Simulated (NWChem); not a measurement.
C$_{4}$H$_{9}$O, doublet; SMILES C(CC[O])C

```xyz
14

C     -0.1968    -2.3526     0.1701
C     -0.3582    -0.9198    -0.3350
C      0.7060     0.0444     0.1949
C      0.4337     1.5017    -0.2025
O     -0.7510     2.0244     0.1656
H      0.7836    -2.7811    -0.1269
H     -0.2524    -2.3969     1.2780
H     -0.9870    -3.0190    -0.2306
H     -1.3519    -0.5162    -0.0436
H     -0.3404    -0.9074    -1.4483
H      0.7379    -0.0080     1.3060
H      1.7189    -0.2474    -0.1616
H      1.2833     2.1872     0.0920
H      0.4776     1.6057    -1.3331
```
Atoms are numbered in this order, from 1.

Computed with NWChem. Spin-unrestricted. Coordinates come from a PBE-D3(BJ)/def2-SVP, spin-unrestricted optimisation. No stability test was run on the SCF state. Level: M06-2X/def2-SVP with SMD (1 M gas to 1 M solution), gas-phase geometry. Reactions with the solvent are ignored.

```csv
solvent,dielectric constant,solvation free energy (kcal/mol),cavity-dispersion-structure term (kcal/mol),dipole in solution (D)
water,78.4,-1.9,2.8,2.69
methanol,32.6,-4.4,0.2,2.67
tetrahydrofuran,7.43,-4.9,-2.4,2.32
dichloromethane,8.93,-4.9,-2.1,2.38
cyclohexane,2.02,-3.8,-2.5,2.11
"N,N-dimethylformamide",37.2,-4.9,-2.0,2.40
```
